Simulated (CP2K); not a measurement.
**C2H2AlF2I (SMILES F[CH]1[AlH][C]1(F)I) at PM3**

What is the energy change on altering one bond length of C2H2AlF2I at PM3? 

Program for the calculation: CP2K 2026.2.

4 further runs of the same task are left out: 4 that didn't finish.

### 1 The molecule

C2H2AlF2I: 8 atoms, total charge 0, spin state singlet. SMILES: `F[CH]1[AlH][C]1(F)I`. The shape comes from a force field and isn't a relaxed structure.

Bond lengths: F1–C2 1.410 Å, C2–Al3 2.004 Å, C2–C4 1.452 Å, Al3–C4 1.979 Å, C4–F5 1.416 Å, C4–I6 2.173 Å, C2–H7 1.130 Å, Al3–H8 1.575 Å. Some angles: F1–C2–Al3 113.5°, F1–C2–C4 114.9°, Al3–C2–C4 67.7°, C2–Al3–C4 42.7°, C2–C4–Al3 69.5°, C2–C4–F5 117.3°, C2–C4–I6 117.8°, Al3–C4–F5 113.8°, Al3–C4–I6 115.1°, F5–C4–I6 115.3°.

### 2 Energy and gradient at PM3

The input, molecule.pdb:

```
HETATM    1 F    MOL A   1       1.680  -0.181  -1.248  1.00  0.00           F
HETATM    2 C    MOL A   1       0.897   0.141  -0.121  1.00  0.00           C
HETATM    3 Al   MOL A   1      -0.344  -1.331   0.435  1.00  0.00          AL
HETATM    4 C    MOL A   1      -0.491   0.452  -0.411  1.00  0.00           C
HETATM    5 F    MOL A   1      -0.896   0.410  -1.767  1.00  0.00           F
HETATM    6 I    MOL A   1      -1.462   1.972   0.801  1.00  0.00           I
HETATM    7 H    MOL A   1       1.412   0.795   0.643  1.00  0.00           H
HETATM    8 H    MOL A   1      -0.705  -2.314   1.611  1.00  0.00           H
END
```

The input, job.inp:

```
&GLOBAL
  PROJECT_NAME job
  RUN_TYPE ENERGY_FORCE
  PRINT_LEVEL MEDIUM
&END GLOBAL
&FORCE_EVAL
  METHOD QS
  &DFT
    &QS
      METHOD PM3
      EPS_DEFAULT 1.0E-10
      &SE
        &COULOMB
          CUTOFF [angstrom] 50
          RC_RANGE [angstrom] 0
        &END COULOMB
        &EXCHANGE
          CUTOFF [angstrom] 50
          RC_RANGE [angstrom] 0
        &END EXCHANGE
      &END SE
    &END QS
    &POISSON
      PERIODIC NONE
      POISSON_SOLVER ANALYTIC
    &END POISSON
    # SCF settings
    &SCF
      SCF_GUESS ATOMIC
      EPS_SCF 1.0E-07
      MAX_SCF 80
      ADDED_MOS 2
      &DIAGONALIZATION
        ALGORITHM STANDARD
      &END DIAGONALIZATION
      &MIXING
        METHOD DIRECT_P_MIXING
        ALPHA 0.4
      &END MIXING
    &END SCF
    &PRINT
      &MOMENTS
        PERIODIC F
        REFERENCE COM
        MAX_MOMENT 1
      &END MOMENTS
      &MO ON
        ENERGIES T
        OCCUPATION_NUMBERS T
        NDIGITS 6
        &EACH
          QS_SCF 0
        &END EACH
        ADD_LAST NUMERIC
      &END MO
      &HIRSHFELD OFF
      &END HIRSHFELD
    &END PRINT
  &END DFT
  # atoms, cell and kinds
  &SUBSYS
    # vacuum box
    &CELL
      ABC 15.1 16.3 15.4
      PERIODIC NONE
    &END CELL
    &TOPOLOGY
      COORD_FILE_NAME molecule.pdb
      COORD_FILE_FORMAT PDB
      CONN_FILE_FORMAT OFF
      &CENTER_COORDINATES
      &END CENTER_COORDINATES
    &END TOPOLOGY
  &END SUBSYS
  # extra output
  &PRINT
    &FORCES ON
    &END FORCES
  &END PRINT
&END FORCE_EVAL
```

The run is started by

```console
$ OMP_NUM_THREADS=1 cp2k.psmp -i job.inp -o job.out
```

What it wrote:

```text
CP2K| version string:                                       CP2K version 2026.2
[...]
 GLOBAL| Method name                                                        CP2K
[...]
 GLOBAL| Run type                                                   ENERGY_FORCE
[...]
                             - Atoms:                                          8
[...]
                             - Spherical basis functions:                     26
[...]
 Number of electrons:                                                         34
[...]
     1 P_Mix/Diag. 0.40E+00    0.0     0.69385557       -49.8602596567 -4.99E+01
[...]
    37 DIIS/Diag.  0.64E-07    0.0     0.00000009       -54.4850888859 -3.55E-14
  *** SCF run converged in    37 steps ***
  Core-core repulsion energy [eV]:                           2419.00593852911970
  Core Hamiltonian energy [eV]:                             -2502.85147423116678
  Two-electron integral energy [eV]:                        -2797.53826486377193
  Electronic energy [eV]:                                   -3901.62060666305251
  Total energy [eV]:                                        -1482.61466813393304
  Atomic reference energy [eV]:                              1484.35318799427364
  Heat of formation [kcal/mol]:                                40.09122357251401
[...]
 SE_DIPOLE| Moment [Debye]         -0.33428599       0.33331178      -0.99065585
 SE_DIPOLE| Derivative [a.u.]       0.00000000       0.00000000       0.00000000
 ENERGY| Total FORCE_EVAL ( QS ) energy [hartree]            -54.485088885941138
 FORCES| Atomic forces [hartree/bohr]
 FORCES|   Atom     x               y               z               |f|
 FORCES|      1 -4.96281679E-02  2.85347721E-03  6.78037244E-02   8.40740294E-02
 FORCES|      2  2.34840737E-02  1.02812983E-02 -4.09996067E-02   4.83546747E-02
 FORCES|      3  1.94740068E-02  2.25315163E-02 -3.55097464E-02   4.63448838E-02
 FORCES|      4 -4.06509401E-02  1.86504235E-02 -4.40468946E-02   6.27731324E-02
 FORCES|      5  2.46287870E-02 -3.79300215E-03  1.11264499E-01   1.14020843E-01
 FORCES|      6  2.91369466E-02 -3.79333159E-02 -4.30008536E-02   6.43192935E-02
 FORCES|      7 -6.52047709E-03 -1.63649741E-02 -1.18391302E-02   2.12248440E-02
 FORCES|      8  7.57709150E-05  3.77457688E-03 -3.67199177E-03   5.26656391E-03
 FORCES| Sum    -1.44328993E-15  2.84494650E-16 -5.55111512E-17
 FORCES| Total atomic force                                       1.47210887E-15
[...]
```

It took 0.3 s on 1 thread of Arm Neoverse V1, shared host.

### 3 The distorted shape at the same level

The input, molecule.pdb:

```
HETATM    1 F    MOL A   1       1.807   0.163  -1.659  1.00  0.00           F
HETATM    2 C    MOL A   1       1.023   0.485  -0.532  1.00  0.00           C
HETATM    3 Al   MOL A   1      -0.217  -0.987   0.024  1.00  0.00          AL
HETATM    4 C    MOL A   1      -0.365   0.797  -0.822  1.00  0.00           C
HETATM    5 F    MOL A   1      -0.769   0.754  -2.178  1.00  0.00           F
HETATM    6 I    MOL A   1      -1.336   2.316   0.390  1.00  0.00           I
HETATM    7 H    MOL A   1       1.539   1.139   0.231  1.00  0.00           H
HETATM    8 H    MOL A   1      -0.705  -2.314   1.611  1.00  0.00           H
END
```

The input, run.inp:

```
&GLOBAL
 PROJECT_NAME run
 RUN_TYPE ENERGY_FORCE
 PRINT_LEVEL MEDIUM
&END

&FORCE_EVAL
 METHOD QUICKSTEP
 &DFT
  &QS
   METHOD PM3
   EPS_DEFAULT 1.0E-10
   &SE
    &COULOMB
     CUTOFF [angstrom] 50
     RC_RANGE [angstrom] 0
    &END
    &EXCHANGE
     CUTOFF [angstrom] 50
     RC_RANGE [angstrom] 0
    &END
   &END
  &END
  &POISSON
   PERIODIC NONE
   POISSON_SOLVER ANALYTIC
  &END
  &SCF
   SCF_GUESS ATOMIC
   EPS_SCF 1.0E-07
   MAX_SCF 80
   ADDED_MOS 2
   &DIAGONALIZATION
    ALGORITHM STANDARD
   &END
   &MIXING
    METHOD DIRECT_P_MIXING
    ALPHA 0.4
   &END
  &END
  &PRINT
   &MOMENTS
    PERIODIC F
    REFERENCE COM
    MAX_MOMENT 1
   &END
   &MO ON
    ENERGIES T
    OCCUPATION_NUMBERS T
    NDIGITS 6
    &EACH
     QS_SCF 0
    &END
    ADD_LAST NUMERIC
   &END
   &HIRSHFELD OFF
   &END
  &END
 &END
 &SUBSYS
  &CELL
   ABC 15.1 16.6 15.8
   PERIODIC NONE
  &END
  &TOPOLOGY
   COORD_FILE_NAME molecule.pdb
   COORD_FILE_FORMAT PDB
   CONN_FILE_FORMAT OFF
   &CENTER_COORDINATES
   &END
  &END
 &END
 &PRINT
  &FORCES ON
  &END
 &END
&END
```

The run is started by

```console
$ OMP_NUM_THREADS=1 cp2k.psmp -i run.inp > run.out 2>&1
```

What it wrote:

```text
CP2K| version string:                                       CP2K version 2026.2
[...]
 GLOBAL| Method name                                                        CP2K
[...]
 GLOBAL| Run type                                                   ENERGY_FORCE
[...]
                             - Atoms:                                          8
[...]
                             - Spherical basis functions:                     26
[...]
 Number of electrons:                                                         34
[...]
     1 P_Mix/Diag. 0.40E+00    0.0     0.69542178       -49.8866000436 -4.99E+01
[...]
    48 DIIS/Diag.  0.44E-07    0.0     0.00000009       -54.4441264952  2.13E-14
  *** SCF run converged in    48 steps ***
  Core-core repulsion energy [eV]:                           2404.88827481101316
  Core Hamiltonian energy [eV]:                             -2498.43110768772749
  Two-electron integral energy [eV]:                        -2775.91438383832610
  Electronic energy [eV]:                                   -3886.38829960689009
  Total energy [eV]:                                        -1481.50002479587738
  Atomic reference energy [eV]:                              1484.35318799427364
  Heat of formation [kcal/mol]:                                65.79551162179811
[...]
 SE_DIPOLE| Moment [Debye]         -0.13196864       0.10256279      -1.35172240
 SE_DIPOLE| Derivative [a.u.]       0.00000000       0.00000000       0.00000000
 ENERGY| Total FORCE_EVAL ( QS ) energy [hartree]            -54.444126495203136
 FORCES| Atomic forces [hartree/bohr]
 FORCES|   Atom     x               y               z               |f|
 FORCES|      1 -5.23954953E-02  6.84914415E-04  7.17002337E-02   8.88069848E-02
 FORCES|      2  1.57178115E-02  2.52356346E-02 -4.84008785E-02   5.68025694E-02
 FORCES|      3  4.97696004E-03 -2.54373703E-02 -9.46447232E-03   2.75935893E-02
 FORCES|      4 -2.40845762E-02  3.15377497E-02 -4.48653700E-02   5.98965599E-02
 FORCES|      5  2.34216750E-02 -6.83226288E-03  1.15140523E-01   1.17697047E-01
 FORCES|      6  2.90605358E-02 -3.97747052E-02 -4.34264125E-02   6.56688299E-02
 FORCES|      7 -6.62406163E-03 -1.77135823E-02 -1.04151353E-02   2.15899105E-02
 FORCES|      8  9.92715070E-03  3.22996220E-02 -3.02684885E-02   4.53651330E-02
 FORCES| Sum    -1.38777878E-17  1.80411242E-16 -1.94289029E-15
 FORCES| Total atomic force                                       1.95129790E-15
[...]
```

Wall time 0.32 s (1 thread of Arm Neoverse V1, shared host).

### 4 What came out

At PM3:

| quantity | value |
| --- | --- |
| first shape: total energy | -54.48509 Eh |
| first shape: dipole moment | 1.10 D |
| first shape: HOMO energy | -9.39 eV |
| first shape: LUMO energy | -3.67 eV |
| first shape: HOMO–LUMO gap | 5.72 eV |
| first shape: heat of formation at this unrelaxed shape | 40.1 kcal/mol |
| first shape: largest force on an atom | 5.863 eV/Å |
| distorted shape: total energy | -54.44413 Eh |
| distorted shape: dipole moment | 1.36 D |
| distorted shape: HOMO energy | -9.46 eV |
| distorted shape: LUMO energy | -3.92 eV |
| distorted shape: HOMO–LUMO gap | 5.53 eV |
| distorted shape: heat of formation at this unrelaxed shape | 65.8 kcal/mol |
| distorted shape: largest force on an atom | 6.052 eV/Å |
| energy change with the Al3–H8 bond stretched from 1.575 to 2.125 Å | 1.115 eV |

In words: With the Al3–H8 bond stretched from 1.575 to 2.125 Å the energy rises by 1.11 eV (108 kJ/mol). The first shape isn't relaxed at this level, so the change isn't measured from a minimum. The largest force (first shape) is 5.86 eV/Å: the shape isn't a stationary point for this species at this level.
